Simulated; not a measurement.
Task: vertical energies of changing the electron count of C₃H₆GeS, SMILES CC#C[S][GeH3], with the DFT code, driven from Python. Give the script and its output. Use (for the species named): PBE0, def2-SVPD basis, multiplicity 1.

```yaml
atoms:
  - { symbol: C, position_ang: [-0.3835, -0.5557, 2.4308] }
  - { symbol: C, position_ang: [-0.1230, -0.7799, 1.0141] }
  - { symbol: C, position_ang: [0.1054, -0.9933, -0.1562] }
  - { symbol: S, position_ang: [0.5889, -1.3028, -1.8386] }
  - { symbol: Ge, position_ang: [0.3653, 0.8319, -2.3804] }
  - { symbol: H, position_ang: [0.4110, -0.8326, 3.0549] }
  - { symbol: H, position_ang: [-0.5640, 0.5801, 2.5663] }
  - { symbol: H, position_ang: [-1.3147, -1.0423, 2.6967] }
  - { symbol: H, position_ang: [-1.0585, 1.3687, -1.9932] }
  - { symbol: H, position_ang: [1.4042, 1.6473, -1.5188] }
  - { symbol: H, position_ang: [0.6343, 1.0215, -3.8551] }
```

Script `ip_c3h6ges.py`:
```python
'''Removing and adding an electron on C3H6GeS at fixed geometry.'''

import dft

BASIS = 'def2-SVPD'
FUNCTIONAL = 'pbe0'


def single_point(molecule, charge=0, unpaired=0):
    calc = (
        molecule.calculation()
        .basis(gaussian=BASIS)
        .functional(FUNCTIONAL)
    )
    if charge:
        calc = calc.charge(charge)
    if unpaired:
        calc = calc.spin('collinear', total=unpaired)
    return calc.run(threads=1, pin='off').report['free_energy_ev']

GEOMETRY = '''
C    -0.38350   -0.55570    2.43080
C    -0.12300   -0.77990    1.01410
C     0.10540   -0.99330   -0.15620
S     0.58890   -1.30280   -1.83860
Ge    0.36530    0.83190   -2.38040
H     0.41100   -0.83260    3.05490
H    -0.56400    0.58010    2.56630
H    -1.31470   -1.04230    2.69670
H    -1.05850    1.36870   -1.99320
H     1.40420    1.64730   -1.51880
H     0.63430    1.02150   -3.85510
'''

geometry = dft.Crystal.molecule()
for line in GEOMETRY.strip().splitlines():
    symbol, *xyz = line.split()
    geometry = geometry.atom(symbol, [float(v) for v in xyz])

# delta-SCF style differences, no relaxation
parent = single_point(geometry, 0, 0)
cation = single_point(geometry, 1, 1)
print(f'E(N)   = {parent:.5f} eV')
print(f'E(N-1) = {cation:.5f} eV  (1 unpaired)')
print(f'vertical ionisation energy {cation - parent:.3f} eV')
anion = single_point(geometry, -1, 1)
print(f'E(N+1) = {anion:.5f} eV  (1 unpaired)')
print(f'vertical electron affinity {parent - anion:.3f} eV' + ('' if anion < parent else ' (unbound in this basis)'))
print(f'fundamental gap IP - EA = {cation + anion - 2 * parent:.3f} eV')
```

```console
$ python ip_c3h6ges.py
E(N)   = -70533.28077 eV
E(N-1) = -70524.68125 eV  (1 unpaired)
vertical ionisation energy 8.600 eV
E(N+1) = -70532.39279 eV  (1 unpaired)
vertical electron affinity -0.888 eV (unbound in this basis)
fundamental gap IP - EA = 9.487 eV
```

At this unrelaxed geometry removing an electron costs 8.60 eV and an added one is unbound in this basis (by 0.89 eV).

Caveats:
- Total energies depend on the basis set; only differences at equal settings carry meaning.
- The geometry is a force-field or estimated start, not a minimum of this method, and the basis set is short of its limit. All parts are taken at fixed geometry, without zero-point energy. At an unrelaxed start these energies can be a whole eV from those at the minimum, and a small affinity can change sign.
- A negative electron affinity means that the anion is unbound here; its size hangs on the basis and tends to about zero as the basis grows, and so does its part in any gap built on it.
- It ran for 48 s on 1 thread of Intel(R) Xeon(R) 6975P-C (Granite Rapids), on a shared host, peak memory 0.79 GiB.

(Lines on the test bed's own set-up are left out of the output.)
